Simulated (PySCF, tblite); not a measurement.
# C₅H₁₀O₂: deprotonation, part 2 of 3

tblite 0.8.0 and PySCF 2.14.0. Atoms count from 0. The steps go on from the part before.

### 7 Vibrational analysis with GFN2-xTB

What the job is given:

```
{"job": {"kind": "ir", "xc": "GFN2-xTB", "basis": "xTB"}, "charge": -1, "multiplicity": 1}
C      2.739385     0.172133     0.345370
C      1.474053     0.279255     0.799317
O      1.025822     0.600967     1.918221
O      0.498501    -0.053213    -0.253502
C     -0.836736     0.026293     0.133957
C     -1.582157     1.069143    -0.710499
C     -1.516290    -1.344399     0.008631
H      3.572769     0.380923     0.994946
H      2.943933    -0.121976    -0.669529
H     -0.847528     0.341087     1.195381
H     -2.618178     1.156419    -0.383235
H     -1.563205     0.781012    -1.761199
H     -1.093538     2.035222    -0.609685
H     -2.547944    -1.294813     0.357212
H     -0.973359    -2.073282     0.605537
H     -1.505490    -1.670924    -1.030894
```

Standard output:

```text
mode    cm-1     km/mol
  1      44.3      1.58
  2      63.5      1.52
  3     181.2      0.08
  4     189.3      4.47
  5     239.7      5.24
  6     300.5      1.25
  7     398.6      0.72
  8     427.1     11.82
  9     461.0      1.66
 10     500.7     79.91
 11     608.7     27.29
 12     619.8      3.96
 13     655.9     19.68
 14     739.1    195.11
 15     886.4      8.34
 16     928.3      0.81
 17     953.8      0.95
 18     983.7     88.62
 19    1010.9     16.11
 20    1123.2     40.01
 21    1162.6    246.97
 22    1165.8     17.05
 23    1227.5    101.75
 24    1300.7     26.20
 25    1309.0     15.74
 26    1376.7      0.77
 27    1388.6      0.58
 28    1430.7     69.58
 29    1488.3      0.00
 30    1495.7      1.53
 31    1501.9      0.46
 32    1511.3      0.78
 33    1785.0    565.53
 34    2785.6     45.99
 35    2984.0      1.86
 36    2991.6    193.62
 37    2998.4      0.49
 38    3004.7    112.29
 39    3034.8     55.45
 40    3035.7     20.57
 41    3074.7     74.61
 42    3093.6    188.01
ZPE 337.723  H(298)-E 362.646  G(298)-E 252.812 kJ/mol  S 368.38 J/(mol K)
```

The strongest bands and the atoms that carry them (share of the mass-weighted mode):

| cm⁻¹ | km/mol | atoms |
| --- | --- | --- |
| 739 | 195.1 | O3 53 %, C1 17 % |
| 984 | 88.6 | O3 31 %, C4 12 % |
| 1163 | 247.0 | C4 35 %, O3 11 % |
| 1228 | 101.8 | C1 24 %, H7 16 %, O2 15 %, C0 14 % |
| 1785 | 565.5 | C1 67 %, C0 18 %, O2 13 % |
| 2992 | 193.6 | H10 52 %, H13 39 % |
| 3005 | 112.3 | H11 46 %, H15 44 % |
| 3094 | 188.0 | H8 50 %, H7 40 % |

### 8 Geometry optimisation at PBE0-D3(BJ)/ma-def2-SVP

This step treats C₅H₉O₂−, `C=C([O-])OC(C)C`.

The job, as its differences from that of step 7:

```diff
@@ -1,2 +1,2 @@
-{"job": {"kind": "ir", "xc": "GFN2-xTB", "basis": "xTB"}, "charge": -1, "multiplicity": 1}
+{"job": {"xc": "PBE0", "basis": "ma-def2-SVP", "d3": "d3bj", "grid": 1, "kind": "geom"}, "charge": -1, "multiplicity": 1}
 C      2.739385     0.172133     0.345370
```

Standard output:

```text
step   0  E = -345.78755416  max force = 0.027721
step   1  E = -345.79031456  max force = 0.002854
step   2  E = -345.79038239  max force = 0.003859
step   3  E = -345.79042649  max force = 0.001958
step   4  E = -345.79046702  max force = 0.000967
step   5  E = -345.79047902  max force = 0.000549
step   6  E = -345.79048932  max force = 0.000604
step   7  E = -345.79055663  max force = 0.001589
step   8  E = -345.79061759  max force = 0.002055
step   9  E = -345.79068078  max force = 0.001775
step  10  E = -345.79077861  max force = 0.000885
step  11  E = -345.79087100  max force = 0.002760
step  12  E = -345.79090163  max force = 0.002586
step  13  E = -345.79092852  max force = 0.000975
step  14  E = -345.79093177  max force = 0.000316
optimisation converged
```

Run time: 2.6 min. Hardware: 1 thread of Arm Neoverse V1, shared host; peak memory 0.68 GiB.

Along the way:

| step | energy from step 0 (eV) | largest force component (eV/Å) |
| --- | --- | --- |
| 0 | 0.0000 | 1.4255 |
| 1 | -0.0751 | 0.1468 |
| 2 | -0.0770 | 0.1984 |
| 3 | -0.0782 | 0.1007 |
| 4 | -0.0793 | 0.0497 |
| 5 | -0.0796 | 0.0282 |
| 6 | -0.0799 | 0.0311 |
| 7 | -0.0817 | 0.0817 |
| 8 | -0.0834 | 0.1057 |
| 9 | -0.0851 | 0.0913 |
| 10 | -0.0877 | 0.0455 |
| 11 | -0.0903 | 0.1419 |
| 12 | -0.0911 | 0.1330 |
| 13 | -0.0918 | 0.0501 |
| 14 | -0.0919 | 0.0162 |

Distances of close pairs at the start and the end, largest changes first:

| bond | before (Å) | after (Å) | change (Å) |
| --- | --- | --- | --- |
| C1–O3 | 1.473 | 1.434 | -0.040 |
| C0–C1 | 1.349 | 1.382 | +0.034 |
| C4–C6 | 1.535 | 1.520 | -0.015 |
| C0–H8 | 1.076 | 1.091 | +0.015 |
| C5–H10 | 1.090 | 1.104 | +0.014 |
| C0–H7 | 1.077 | 1.091 | +0.014 |
| C5–H11 | 1.090 | 1.103 | +0.014 |
| C6–H15 | 1.090 | 1.103 | +0.014 |

The next job starts from the end point, and lists it.

| at the end point | value |
| --- | --- |
| point group (found at 0.08 Å tolerance) | C1 |
| rotational constants (GHz, main isotopes) | 4.875, 1.721, 1.554 |

### 9 Single point (C₅H₉O₂−, C=C([O-])OC(C)C, multiplicity 1): wB97X-D3(BJ)/ma-def2-TZVP

Geometry: PBE0-D3(BJ)/ma-def2-SVP.

What the job is given:

```
{"job": {"kind": "sp", "xc": "wB97X", "basis": "ma-def2-TZVP", "d3": "d3bj", "grid": 2}, "charge": -1, "multiplicity": 1}
C      2.704154     0.292221     0.225902
C      1.420025     0.408975     0.723564
O      0.969838     1.073568     1.678103
O      0.481225    -0.390235    -0.008312
C     -0.872089    -0.149859     0.252513
C     -1.371015     1.059124    -0.532311
C     -1.636337    -1.417021    -0.094384
H      3.516294     0.824153     0.723812
H      2.914227    -0.345247    -0.634476
H     -0.990984     0.075956     1.328349
H     -2.431087     1.274150    -0.311160
H     -1.264876     0.885926    -1.616686
H     -0.771845     1.938847    -0.256234
H     -2.714555    -1.298646     0.106350
H     -1.259317    -2.263743     0.499576
H     -1.507367    -1.668476    -1.160732
```

Standard output:

```text
coarse grid: 13184 points
cycle   1  E = -346.4948946172  dE =  1.005e+00  |g| = 9.868e-01  |ddm| = 2.889e+00
cycle   2  E = -346.4599430149  dE =  3.495e-02  |g| = 1.178e+00  |ddm| = 5.172e+00
cycle   3  E = -346.6913095124  dE = -2.314e-01  |g| = 1.262e-01  |ddm| = 4.178e+00
cycle   4  E = -346.6940738135  dE = -2.764e-03  |g| = 6.010e-02  |ddm| = 1.921e-01
cycle   5  E = -346.6947829140  dE = -7.091e-04  |g| = 1.560e-02  |ddm| = 1.492e-01
cycle   6  E = -346.6948414369  dE = -5.852e-05  |g| = 5.483e-03  |ddm| = 4.817e-02
cycle   7  E = -346.6948544789  dE = -1.304e-05  |g| = 1.621e-03  |ddm| = 2.690e-02
cycle   8  E = -346.6948572054  dE = -2.726e-06  |g| = 6.870e-04  |ddm| = 1.588e-02
final grid: 126808 points
cycle   9  E = -346.6852794207  dE = -6.145e-05  |g| = 6.867e-03  |ddm| = 7.459e-02
cycle  10  E = -346.6852785018  dE =  9.190e-07  |g| = 7.385e-03  |ddm| = 1.172e-02
cycle  11  E = -346.6852871860  dE = -8.684e-06  |g| = 4.743e-04  |ddm| = 5.311e-03
cycle  12  E = -346.6852872389  dE = -5.295e-08  |g| = 2.690e-04  |ddm| = 1.605e-03
cycle  13  E = -346.6852872568  dE = -1.786e-08  |g| = 6.867e-05  |ddm| = 8.465e-04
cycle  14  E = -346.6852872585  dE = -1.731e-09  |g| = 4.131e-05  |ddm| = 5.069e-04
converged SCF energy = -346.6852872585
```

It took 24 s on 1 thread of Arm Neoverse V1, shared host; peak memory 1.2 GiB.

### 10 Single point (C₅H₁₀O₂): wB97X-D3(BJ)/ma-def2-TZVP in water

Geometry: PBE0-D3(BJ)/ma-def2-SVP.

What the job is given:

```
{"job": {"kind": "sp", "xc": "wB97X", "basis": "ma-def2-TZVP", "d3": "d3bj", "grid": 2, "solvent": "water"}, "charge": 0, "multiplicity": 1}
C      2.784076     0.069240     0.061449
C      1.402530     0.012251     0.644889
O      1.160450    -0.131282     1.817778
O      0.462711     0.175902    -0.292906
C     -0.914833     0.190362     0.125688
C     -1.663190     1.021801    -0.892709
C     -1.427934    -1.231472     0.242360
H      2.793922    -0.243309    -0.989917
H      3.460024    -0.552143     0.661326
H      3.140949     1.109763     0.114424
H     -0.951521     0.671642     1.116358
H     -2.724731     1.095847    -0.614042
H     -1.599738     0.565898    -1.892733
H     -1.249521     2.039030    -0.949278
H     -2.482971    -1.227242     0.555007
H     -0.854303    -1.794178     0.991857
H     -1.356762    -1.749460    -0.726617
```

Standard output:

```text
final grid: 132176 points
cycle   1  E = -347.3052607743  dE = -8.714e-04  |g| = 2.796e-02  |ddm| = 2.345e-01
cycle   2  E = -347.3052890716  dE = -2.830e-05  |g| = 3.141e-02  |ddm| = 7.186e-02
cycle   3  E = -347.3054516417  dE = -1.626e-04  |g| = 4.089e-03  |ddm| = 1.990e-02
cycle   4  E = -347.3054594992  dE = -7.857e-06  |g| = 2.129e-03  |ddm| = 1.832e-02
cycle   5  E = -347.3054606613  dE = -1.162e-06  |g| = 5.729e-04  |ddm| = 4.724e-03
cycle   6  E = -347.3054607744  dE = -1.132e-07  |g| = 1.403e-04  |ddm| = 1.587e-03
cycle   7  E = -347.3054607852  dE = -1.074e-08  |g| = 5.279e-05  |ddm| = 5.203e-04
cycle   8  E = -347.3054607866  dE = -1.401e-09  |g| = 1.039e-05  |ddm| = 1.866e-04
converged SCF energy = -347.3054607866
```

It took 24 s on 1 thread of Arm Neoverse V1, shared host; peak memory 1.6 GiB.

### 11 Single point (C5H9O2−, C=C([O-])OC(C)C, multiplicity 1): wB97X-D3(BJ)/ma-def2-TZVP in water

Geometry: PBE0-D3(BJ)/ma-def2-SVP.

What the job is given:

```
{"job": {"kind": "sp", "xc": "wB97X", "basis": "ma-def2-TZVP", "d3": "d3bj", "grid": 2, "solvent": "water"}, "charge": -1, "multiplicity": 1}
C      2.704154     0.292221     0.225902
C      1.420025     0.408975     0.723564
O      0.969838     1.073568     1.678103
O      0.481225    -0.390235    -0.008312
C     -0.872089    -0.149859     0.252513
C     -1.371015     1.059124    -0.532311
C     -1.636337    -1.417021    -0.094384
H      3.516294     0.824153     0.723812
H      2.914227    -0.345247    -0.634476
H     -0.990984     0.075956     1.328349
H     -2.431087     1.274150    -0.311160
H     -1.264876     0.885926    -1.616686
H     -0.771845     1.938847    -0.256234
H     -2.714555    -1.298646     0.106350
H     -1.259317    -2.263743     0.499576
H     -1.507367    -1.668476    -1.160732
```

Standard output:

```text
final grid: 126808 points
cycle   1  E = -346.7816945379  dE = -4.250e-03  |g| = 3.529e-02  |ddm| = 6.387e-01
cycle   2  E = -346.7821334010  dE = -4.389e-04  |g| = 2.368e-02  |ddm| = 2.261e-01
cycle   3  E = -346.7822542446  dE = -1.208e-04  |g| = 7.553e-03  |ddm| = 3.894e-02
cycle   4  E = -346.7822764947  dE = -2.225e-05  |g| = 4.063e-03  |ddm| = 4.589e-02
cycle   5  E = -346.7822811755  dE = -4.681e-06  |g| = 7.227e-04  |ddm| = 1.479e-02
cycle   6  E = -346.7822813590  dE = -1.835e-07  |g| = 3.505e-04  |ddm| = 2.861e-03
cycle   7  E = -346.7822813955  dE = -3.654e-08  |g| = 1.121e-04  |ddm| = 1.044e-03
cycle   8  E = -346.7822814032  dE = -7.695e-09  |g| = 3.550e-05  |ddm| = 7.392e-04
converged SCF energy = -346.7822814032
```

Wall time 22 s (1 thread of Arm Neoverse V1, shared host); peak memory 1.6 GiB.

### 12 Geometry optimisation with GFN2-xTB

This step treats C5H9O2−, `CC(=O)O[C-](C)C`.

What the job is given:

```
{"job": {"kind": "relax", "xc": "GFN2-xTB", "basis": "xTB"}, "charge": -1, "multiplicity": 1}
C      2.800300     0.063100     0.056200
C      1.391800     0.020900     0.621900
O      1.177900    -0.138900     1.821000
O      0.460200     0.190500    -0.313500
C     -0.918100     0.186500     0.137000
C     -1.674200     1.020100    -0.901500
C     -1.427500    -1.225600     0.231400
H      2.805400    -0.234300    -0.984900
H      3.469000    -0.559000     0.660100
H      3.131600     1.107100     0.119700
H     -2.731600     1.091900    -0.620900
H     -1.608200     0.559200    -1.892900
H     -1.260700     2.041400    -0.932700
H     -2.475600    -1.229200     0.546100
H     -0.861800    -1.777300     0.992400
H     -1.363100    -1.747600    -0.705600
```

Standard output:

```text
step      E/eV     max force
  0    -641.17344    1.751
  1    -641.27600    1.259
  2    -641.31868    0.641
  3    -641.33268    0.565
  4    -641.33928    0.365
  5    -641.34554    0.273
  6    -641.35104    0.338
  7    -641.35741    0.312
  8    -641.36517    0.273
  9    -641.37235    0.273
 10    -641.37782    0.229
 11    -641.38195    0.152
 12    -641.38538    0.141
 13    -641.38883    0.187
 14    -641.39223    0.201
 15    -641.39527    0.145
 16    -641.39837    0.154
 17    -641.40246    0.178
 18    -641.40818    0.222
 19    -641.41444    0.225
 20    -641.41913    0.155
 21    -641.42169    0.101
 22    -641.42339    0.092
 23    -641.42568    0.180
 24    -641.42898    0.220
 25    -641.43247    0.226
 26    -641.43603    0.142
 27    -641.43888    0.135
 28    -641.44177    0.156
 29    -641.44547    0.183
 30    -641.45061    0.199
 31    -641.45612    0.251
 32    -641.46192    0.249
 33    -641.46458    0.529
 34    -641.46994    0.156
 35    -641.47230    0.114
 36    -641.47471    0.095
 37    -641.47554    0.101
 38    -641.47832    0.098
 39    -641.47984    0.094
 40    -641.48164    0.116
 41    -641.48367    0.141
 42    -641.48710    0.178
 43    -641.49145    0.195
 44    -641.49548    0.209
 45    -641.49821    0.122
 46    -641.50018    0.288
 47    -641.50254    0.202
 48    -641.50563    0.153
 49    -641.50995    0.231
 50    -641.51071    0.055
 51    -641.51130    0.053
 52    -641.51206    0.051
 53    -641.51240    0.038
 54    -641.51272    0.033
 55    -641.51282    0.026
 56    -641.51292    0.024
 57    -641.51303    0.026
 58    -641.51316    0.024
 59    -641.51328    0.025
 60    -641.51338    0.029
 61    -641.51347    0.030
 62    -641.51360    0.024
 63    -641.51376    0.037
 64    -641.51397    0.041
 65    -641.51420    0.045
 66    -641.51447    0.056
 67    -641.51481    0.057
 68    -641.51519    0.061
 69    -641.51555    0.055
 70    -641.51581    0.043
 71    -641.51601    0.040
 72    -641.51622    0.032
 73    -641.51646    0.039
 74    -641.51665    0.027
 75    -641.51675    0.020
 76    -641.51679    0.017
 77    -641.51683    0.022
 78    -641.51688    0.018
 79    -641.51691    0.011
 80    -641.51693    0.011
 81    -641.51694    0.011
 82    -641.51696    0.016
 83    -641.51698    0.010
 84    -641.48247    0.848
 85    -641.50646    0.445
 86    -641.51559    0.270
 87    -641.51653    0.145
 88    -641.51700    0.086
 89    -641.51708    0.057
 90    -641.51713    0.026
 91    -641.51717    0.015
 92    -641.51719    0.017
 93    -641.51721    0.014
 94    -641.51722    0.009
```

Along the way: (not every step is listed)

| step | energy from step 0 (eV) | largest force (eV/Å) |
| --- | --- | --- |
| 0 | 0.0000 | 1.7510 |
| 1 | -0.1026 | 1.2593 |
| 2 | -0.1452 | 0.6407 |
| 3 | -0.1592 | 0.5652 |
| 4 | -0.1658 | 0.3651 |
| 5 | -0.1721 | 0.2735 |
| 6 | -0.1776 | 0.3384 |
| 7 | -0.1840 | 0.3117 |
| 8 | -0.1917 | 0.2725 |
| 16 | -0.2249 | 0.1535 |
| 24 | -0.2555 | 0.2197 |
| 32 | -0.2885 | 0.2490 |
| 40 | -0.3082 | 0.1163 |
| 48 | -0.3322 | 0.1531 |
| 56 | -0.3395 | 0.0235 |
| 64 | -0.3405 | 0.0407 |
| 72 | -0.3428 | 0.0323 |
| 80 | -0.3435 | 0.0110 |
| 88 | -0.3436 | 0.0857 |
| 89 | -0.3436 | 0.0574 |
| 90 | -0.3437 | 0.0262 |
| 91 | -0.3437 | 0.0151 |
| 92 | -0.3438 | 0.0170 |
| 93 | -0.3438 | 0.0139 |
| 94 | -0.3438 | 0.0088 |

Distances of close pairs at the start and the end, largest changes first:

| bond | before (Å) | after (Å) | change (Å) |
| --- | --- | --- | --- |
| C1–O3 | 1.331 | 1.288 | -0.043 |
| C6–H15 | 1.075 | 1.108 | +0.034 |
| C0–C1 | 1.518 | 1.545 | +0.027 |
| C4–C6 | 1.504 | 1.522 | +0.018 |
| O3–C4 | 1.450 | 1.467 | +0.017 |
| C5–H11 | 1.095 | 1.108 | +0.013 |
| C5–H12 | 1.102 | 1.092 | -0.011 |
| C6–H14 | 1.097 | 1.087 | -0.010 |

The end geometry stands in the next job.

(Continued in part 3 of 3.)
